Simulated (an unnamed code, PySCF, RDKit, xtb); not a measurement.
# Isomers of CuPF4, a sample narrowed down, part 2 of 2

A sample of isomers of CuPF4 is drawn. Aim: find which of them has the lowest free energy at 298.15 K, then its properties. The sample is small against all isomers, and the most stable one of this formula need not be in it. One structure proposed beforehand is put among the starts (marked given), to see whether the search confirms or beats it.

xtb, the unnamed code and PySCF; isolated molecules. The steps go on from the part before.

## 13. Density, orbitals and dipole (PBE0/def2-TZVPD)

The input, input.yaml:

```yaml
crystal:
  periodic: [false, false, false]
  atoms:
    - {symbol: Cu, position_ang: [0.105848, -1.210538, 0.505417]}
    - {symbol: F, position_ang: [0.520827, -2.748598, 1.211012]}
    - {symbol: F, position_ang: [-1.327486, 0.662225, -1.614117]}
    - {symbol: F, position_ang: [0.765784, 1.565657, -0.877372]}
    - {symbol: F, position_ang: [-1.160843, 1.696132, 0.540972]}
    - {symbol: P, position_ang: [-0.394613, 0.642999, -0.345031]}
basis:
  gaussian:
    orbitals: def2-TZVPD
hamiltonian:
  xc: {name: PBE0}
output: {forces: true, orbitals: {seedname: orbitals}}
```

On the command line:

```
$ dft run input.yaml --threads 2 --pin off --max-ram 5220MiB --events-out events.jsonl --progress --plain --runs-dir runs
```

What it wrote, cut to the lines that bear on the results:

```text
Warning: RAYON_NUM_THREADS=2 ignored (pool sized by the plan → 2); use --threads N
Functional definition: PBE0
  name "PBE0"
[...]
1628 factors; their error is unknown
[...]
mean field -64786.42202657 eV, -2380.8570956625 hartree, gradient 1.1e-5 eV, S^2 0.000000; 0 other end points of the search recorded, 0 dependent functions left out
[...]
reference -64786.42207572 eV, -2380.8570974687 hartree; 40, 40 occupied and 211, 211 virtual orbitals, 1628 factors
Total energy: -64786.42207572 eV, -2380.8570974687 hartree
Atom 0 at     0.105848    -1.210538     0.505417 Å, force    -0.086836     0.320996    -0.147315 eV/Å
Atom 1 at     0.520827    -2.748598     1.211012 Å, force     0.054421    -0.201307     0.092371 eV/Å
Atom 2 at    -1.327486     0.662225    -1.614117 Å, force     0.629425    -0.056925     0.860785 eV/Å
Atom 3 at     0.765784     1.565657    -0.877372 Å, force    -0.756193    -0.655380     0.372744 eV/Å
Atom 4 at    -1.160843     1.696132     0.540972 Å, force     0.518977    -0.741765    -0.566465 eV/Å
Atom 5 at    -0.394613     0.642999    -0.345031 Å, force    -0.359793     1.334381    -0.612121 eV/Å
Dipole moment:    -0.226354     0.838871    -0.384835 e Å
```

Wall time 11 s (2 threads of Arm Neoverse V2, shared host); peak memory 0.86 GiB.

## 14. Frequencies after a tight-binding relaxation (GFN2-xTB)

The input, start.xyz:

```xyz
6
c802
Cu     0.105848    -1.210538     0.505417
F      0.520827    -2.748598     1.211012
F     -1.327486     0.662225    -1.614117
F      0.765784     1.565657    -0.877372
F     -1.160843     1.696132     0.540972
P     -0.394613     0.642999    -0.345031
```

On the command line:

```
$ xtb start.xyz --gfn 2 --ohess tight
```

What it wrote, cut to the lines that bear on the results:

```text
* xtb version 6.7.1
[...]
          :  # basis functions                  36          :
[...]
          :  # electrons                        44          :
[...]
          :  Hamiltonian                  GFN2-xTB          :
[...]
          :  net charge                          0          :
          :  unpaired electrons                  0          :
[...]
   *** convergence criteria satisfied after 12 iterations ***
[...]
   *** GEOMETRY OPTIMIZATION CONVERGED AFTER 6 ITERATIONS ***
[...]
   *** convergence criteria satisfied after 3 iterations ***
[...]
         ::                     SUMMARY                     ::
         :::::::::::::::::::::::::::::::::::::::::::::::::::::
         :: total energy             -25.521141033886 Eh    ::
         :: gradient norm              0.000191854387 Eh/a0 ::
         :: HOMO-LUMO gap              3.436517279710 eV    ::
         ::.................................................::
         :: SCC energy               -25.556010037811 Eh    ::
         :: -> isotropic ES            0.093216732894 Eh    ::
         :: -> anisotropic ES          0.005965092725 Eh    ::
         :: -> anisotropic XC         -0.014929053113 Eh    ::
         :: -> dispersion             -0.003540524401 Eh    ::
         :: repulsion energy           0.034869003924 Eh    ::
         :: add. restraining           0.000000000000 Eh    ::
         :: total charge              -0.000000000000 e     ::
         :::::::::::::::::::::::::::::::::::::::::::::::::::::
[...]
        22        2.0000           -0.3858322             -10.4990 (HOMO)
        23                         -0.2595426              -7.0625 (LUMO)
[...]
     #   Z          covCN         q      C6AA      α(0)
     1  29          1.631     0.233   145.610    27.477
     2   9          0.699    -0.458    14.289     4.463
     3   9          0.740    -0.162    10.860     3.892
     4   9          0.740    -0.162    10.860     3.892
     5   9          0.740    -0.162    10.860     3.892
     6  15          3.153     0.712   132.315    20.663
[...]
          | TOTAL ENERGY              -25.521141033886 Eh   |
          | TOTAL ENTHALPY            -25.501937560767 Eh   |
          | TOTAL FREE ENERGY         -25.543903514522 Eh   |
          | GRADIENT NORM               0.000191860392 Eh/α |
[...]
```

## 15. Electronic excitations (TD-PBE0/def2-SVPD)

An in-house driver calls PySCF's response routines at TD-PBE0/def2-SVPD; it has no typed input.

What it wrote:

```text
coarse grid: 35056 points
cycle   1  E = -2378.9875676742  dE =  1.243e+00  |g| = 2.804e+00  |ddm| = 3.395e+00
cycle   2  E = -2376.9126154755  dE =  2.075e+00  |g| = 4.027e+00  |ddm| = 5.737e+00
cycle   3  E = -2379.8284108107  dE = -2.916e+00  |g| = 1.029e+00  |ddm| = 4.458e+00
cycle   4  E = -2379.9259910606  dE = -9.758e-02  |g| = 7.760e-01  |ddm| = 1.224e+00
cycle   5  E = -2380.0132566266  dE = -8.727e-02  |g| = 7.118e-02  |ddm| = 5.193e-01
cycle   6  E = -2380.0139861854  dE = -7.296e-04  |g| = 3.266e-02  |ddm| = 9.449e-02
cycle   7  E = -2380.0141515426  dE = -1.654e-04  |g| = 7.239e-03  |ddm| = 2.484e-02
cycle   8  E = -2380.0141608467  dE = -9.304e-06  |g| = 1.643e-03  |ddm| = 7.977e-03
final grid: 71384 points
cycle   9  E = -2380.0140494513  dE =  2.942e-06  |g| = 4.875e-03  |ddm| = 5.269e-03
cycle  10  E = -2380.0140210915  dE =  2.836e-05  |g| = 1.489e-02  |ddm| = 1.411e-02
cycle  11  E = -2380.0140528333  dE = -3.174e-05  |g| = 6.475e-04  |ddm| = 1.072e-02
cycle  12  E = -2380.0140529041  dE = -7.077e-08  |g| = 6.495e-05  |ddm| = 4.166e-04
cycle  13  E = -2380.0140529049  dE = -8.677e-10  |g| = 7.187e-06  |ddm| = 8.592e-05
converged SCF energy = -2380.0140529049

Static polarisability (au): isotropic 45.067, principal 39.322 39.323 56.557

Singlet excitations
state   eV       nm        f      main configurations
  1   4.6216    268.3   0.03438   H->L 0.98
  2   4.6219    268.3   0.03438   H->L+1 0.98
  3   4.8322    256.6   0.00000   H-2->L 0.30, H-1->L+1 0.29, H-1->L 0.18
  4   4.9408    250.9   0.00007   H-2->L+1 0.39, H-1->L 0.39, H-1->L+1 0.09
  5   4.9408    250.9   0.00008   H-2->L 0.39, H-1->L+1 0.39, H-1->L 0.09
  6   5.4827    226.1   0.00130   H-4->L 0.46, H-3->L+1 0.46
  7   5.4833    226.1   0.00000   H-3->L 0.47, H-4->L+1 0.47
  8   5.7110    217.1   0.00632   H-3->L+1 0.47, H-4->L 0.47

Triplet excitations (Tamm-Dancoff, eV): 4.2090 4.2093 4.4536
```

The roots found:

```tsv
excited state	energy (eV)	strength
1	4.622	0.0344
2	4.622	0.0344
3	4.832	0.0000
4	4.941	0.0001
5	4.941	0.0001
6	5.483	0.0013
7	5.483	0.0000
8	5.711	0.0063
```

## 16. NMR shieldings (GIAO PBE0/pcSseg-1)

An in-house driver calls PySCF's response routines at GIAO PBE0/pcSseg-1; it has no typed input.

What it wrote:

```text
coarse grid: 35056 points
cycle   1  E = -2378.4901422120  dE =  2.097e+00  |g| = 4.631e+00  |ddm| = 2.798e+00
cycle   2  E = -2372.4657209453  dE =  6.024e+00  |g| = 9.223e+00  |ddm| = 5.914e+00
cycle   3  E = -2379.8972738041  dE = -7.432e+00  |g| = 2.209e+00  |ddm| = 4.575e+00
cycle   4  E = -2379.6529973949  dE =  2.443e-01  |g| = 2.068e+00  |ddm| = 1.863e+00
cycle   5  E = -2380.4040605437  dE = -7.511e-01  |g| = 1.694e-01  |ddm| = 1.334e+00
cycle   6  E = -2380.4060333755  dE = -1.973e-03  |g| = 1.655e-01  |ddm| = 2.173e-01
cycle   7  E = -2380.4095144523  dE = -3.481e-03  |g| = 4.639e-02  |ddm| = 7.439e-02
cycle   8  E = -2380.4097673693  dE = -2.529e-04  |g| = 8.162e-03  |ddm| = 3.069e-02
cycle   9  E = -2380.4097784179  dE = -1.105e-05  |g| = 5.984e-04  |ddm| = 6.163e-03
cycle  10  E = -2380.4097785093  dE = -9.134e-08  |g| = 2.181e-04  |ddm| = 7.880e-04
final grid: 71384 points
cycle  11  E = -2380.4096672543  dE = -4.911e-08  |g| = 6.047e-04  |ddm| = 5.323e-04
cycle  12  E = -2380.4096669200  dE =  3.343e-07  |g| = 2.108e-03  |ddm| = 9.383e-04
cycle  13  E = -2380.4096672858  dE = -3.658e-07  |g| = 7.966e-05  |ddm| = 7.112e-04
cycle  14  E = -2380.4096672868  dE = -9.186e-10  |g| = 2.336e-05  |ddm| = 5.326e-05
converged SCF energy = -2380.4096672868

GIAO shielding tensors (ppm)
atom      isotropic    diamagn.    paramagn.     s11        s22        s33       span
  0 Cu     967.481    2404.404   -1436.922    328.704    328.785   2244.955   1916.251
  1 F      375.584     470.142     -94.558    332.416    332.444    461.891    129.475
  2 F      204.399     471.089    -266.690     79.140    188.092    345.967    266.826
  3 F      204.413     471.775    -267.363     79.175    188.099    345.964    266.789
  4 F      204.408     471.287    -266.879     79.161    188.103    345.961    266.800
  5 P      197.629     959.731    -762.101     94.607     94.627    403.654    309.047
```

Isotropic shieldings (absolute, not shifts):

```tsv
atoms	shielding (ppm)
Cu1	967.5
F2	375.6
F3	204.4
F4	204.4
F5	204.4
P6	197.6
```

## 17. The cation at the same geometry (PBE0/def2-TZVPD)

The input, input.yaml:

```yaml
crystal:
  periodic: [false, false, false]
  atoms:
    - symbol: Cu
      position_ang: [0.105848, -1.210538, 0.505417]
    - symbol: F
      position_ang: [0.520827, -2.748598, 1.211012]
    - symbol: F
      position_ang: [-1.327486, 0.662225, -1.614117]
    - symbol: F
      position_ang: [0.765784, 1.565657, -0.877372]
    - symbol: F
      position_ang: [-1.160843, 1.696132, 0.540972]
    - symbol: P
      position_ang: [-0.394613, 0.642999, -0.345031]
basis:
  gaussian:
    orbitals: def2-TZVPD
total_charge: 1
hamiltonian:
  xc: {name: PBE0}
magnetization:
  spin_polarized: true
  initial_magnetization: 1
```

On the command line:

```
$ dft run input.yaml --threads 2 --pin off --max-ram 5220MiB --events-out events.jsonl --progress --plain --runs-dir runs
```

What it wrote:

```text
Warning: RAYON_NUM_THREADS=2 ignored (pool sized by the plan → 2); use --threads N
[... 2 set-up lines as earlier in the session ...]
  parameter a = 0.25
  parameter kappa = 0.804
  parameter beta = 0.06672455060314922
  exchange = (1 - a)*pbe_x(kappa = kappa, mu = beta*pi^2/3) + a*exact_x
  correlation = pbe_c(beta = beta)
1628 factors; their error is unknown
mean field evaluation 1: about -64757.0634 eV, gradient 8.6e1 eV
mean field evaluation 2: about -64444.3709 eV, gradient 3.0e2 eV
mean field evaluation 4: about -64772.8611 eV, gradient 3.7e1 eV
mean field evaluation 8: about -64775.7064 eV, gradient 1.5e0 eV
mean field evaluation 16: about -64775.8856 eV, gradient 1.2e-2 eV
mean field evaluation 32: about -64775.8856 eV, gradient 6.3e-5 eV
mean field -64775.88562884 eV, -2380.4698901875 hartree, gradient 1.2e-5 eV, S^2 0.752555; 6 other end points of the search recorded, 0 dependent functions left out
reference -64775.88569010 eV, -2380.4698924390 hartree; 40, 39 occupied and 211, 212 virtual orbitals, 1628 factors
Total energy: -64775.88569010 eV, -2380.4698924390 hartree
```

It took 61 s on 2 threads of Arm Neoverse V2, shared host; peak memory 1.6 GiB.

Difference from the parent: 10.54 eV.

## 18. The anion at the same geometry (PBE0/def2-TZVPD)

The input, input.yaml:

```yaml
basis:
  gaussian:
    orbitals: def2-TZVPD
crystal:
  periodic: [false, false, false]
  atoms:
    - {symbol: Cu, position_ang: [0.105848, -1.210538, 0.505417]}
    - {symbol: F, position_ang: [0.520827, -2.748598, 1.211012]}
    - {symbol: F, position_ang: [-1.327486, 0.662225, -1.614117]}
    - {symbol: F, position_ang: [0.765784, 1.565657, -0.877372]}
    - {symbol: F, position_ang: [-1.160843, 1.696132, 0.540972]}
    - {symbol: P, position_ang: [-0.394613, 0.642999, -0.345031]}
magnetization:
  spin_polarized: true
  initial_magnetization: 1
scf:
  lower_state_search: "off"
hamiltonian:
  xc: {name: PBE0}
total_charge: -1
```

On the command line:

```
$ dft run input.yaml --threads 2 --pin off --max-ram 5220MiB --events-out events.jsonl --progress --plain --runs-dir runs
```

What it wrote, cut to the lines that bear on the results:

```text
Warning: RAYON_NUM_THREADS=2 ignored (pool sized by the plan → 2); use --threads N
[... 2 set-up lines as earlier in the session ...]
[...]
1628 factors; their error is unknown
[...]
mean field -64786.68851117 eV, -2380.8668887908 hartree, gradient 3.3e-6 eV, S^2 0.754483; 0 other end points of the search recorded, 0 dependent functions left out
reference -64786.68855460 eV, -2380.8668903867 hartree; 41, 40 occupied and 210, 211 virtual orbitals, 1628 factors
Total energy: -64786.68855460 eV, -2380.8668903867 hartree
Checks for a lower state left out: stability, starts, cluster_reference, orbital_swaps, neighbouring_geometries, increment
```

It took 19 s on 2 threads of Arm Neoverse V2, shared host; peak memory 1.1 GiB.

Parent less the species with the added electron: 0.27 eV.

## 19. The triplet at the same geometry (PBE0/def2-TZVPD)

Changes to input.yaml since step 18:

```diff
@@ -1,4 +1 @@
-basis:
-  gaussian:
-    orbitals: def2-TZVPD
 crystal:
@@ -12,9 +9,5 @@
     - {symbol: P, position_ang: [-0.394613, 0.642999, -0.345031]}
-magnetization:
-  spin_polarized: true
-  initial_magnetization: 1
-scf:
-  lower_state_search: "off"
-hamiltonian:
-  xc: {name: PBE0}
-total_charge: -1
+basis:
+  gaussian: {orbitals: def2-TZVPD}
+magnetization: {spin_polarized: true, initial_magnetization: 2}
+hamiltonian: {xc: {name: PBE0}}
```

On the command line:

```
$ dft run input.yaml --threads 2 --pin off --max-ram 5220MiB --events-out events.jsonl --progress --plain --runs-dir runs
```

What it wrote, cut to the lines that bear on the results:

```text
Warning: RAYON_NUM_THREADS=2 ignored (pool sized by the plan → 2); use --threads N
[... 2 set-up lines as earlier in the session ...]
[...]
1628 factors; their error is unknown
[...]
mean field -64782.36397595 eV, -2380.7079650526 hartree, gradient 2.4e-6 eV, S^2 2.005331; 12 other end points of the search recorded, 0 dependent functions left out
reference -64782.36403305 eV, -2380.7079671512 hartree; 41, 39 occupied and 210, 212 virtual orbitals, 1628 factors
Total energy: -64782.36403305 eV, -2380.7079671512 hartree
```

Wall time 2.7 min (2 threads of Arm Neoverse V2, shared host); peak memory 1.6 GiB.

It lies 4.06 eV above the singlet.

## 20. What came out

The summary covers parts 1 to 2.

```
                                                   quantity                                                                   value
                                     lowest structure found                                 [F][Cu][P]([F])([F])[F] ‡, singlet, C3v
                                              next finalist         [F][P]1([F])([F])[F][Cu]1 ‡, triplet, 99.8 kcal/mol higher in G
                  share at equilibrium, among the finalists                                                                 100.0 %
                                                     funnel  10 starts, 1 minima at GFN2-xTB, 2 screening runs, 2 relaxed, 2 ranked
harmonic wavenumbers, lowest and highest (PBE0-D4/def2-SVP)                                                         79 and 943 cm⁻¹
                        rotational constants, same geometry                                                    0.1546, 0.03435 cm⁻¹
                            dipole moment (PBE0/def2-TZVPD)                                                                  4.56 D
                              HOMO energy (PBE0/def2-TZVPD)                                                                -8.41 eV
                              LUMO energy (PBE0/def2-TZVPD)                                                                -2.10 eV
                            HOMO–LUMO gap (PBE0/def2-TZVPD)                                                                 6.31 eV
                      lowest excitation (TD-PBE0/def2-SVPD)                                                     4.62 eV (f = 0.034)
        lowest triplet excitation, same level, Tamm-Dancoff                                                                 4.21 eV
                                 vertical ionisation energy                                                                10.54 eV
                                 vertical electron affinity                                                                 0.27 eV
                              vertical triplet less singlet                                                                +4.06 eV
```

`[F][Cu][P]([F])([F])[F]` ‡ comes out lowest. Among the finalists first place is clear (99.8 kcal/mol); structures outside the list aren't covered. PBE0-D4/def2-SVP, HF/def2-SVP and MP2/def2-SVP already put its bonding pattern lowest among the structures in one piece. A large T1 diagnostic among the finalists warns that one reference determinant may not suffice. It concerns: the winner. The structure proposed beforehand is the winner. Lowest found is not proven lowest: the search is finite, and each finalist counts with one conformer. Only 1 drawn pattern was tried, so whole families of isomers are missing, and the result ranks this sample alone.

‡ marks the bonded skeleton alone, with all bonds drawn single: no Lewis structure was assigned that passes a check against the bond lengths.
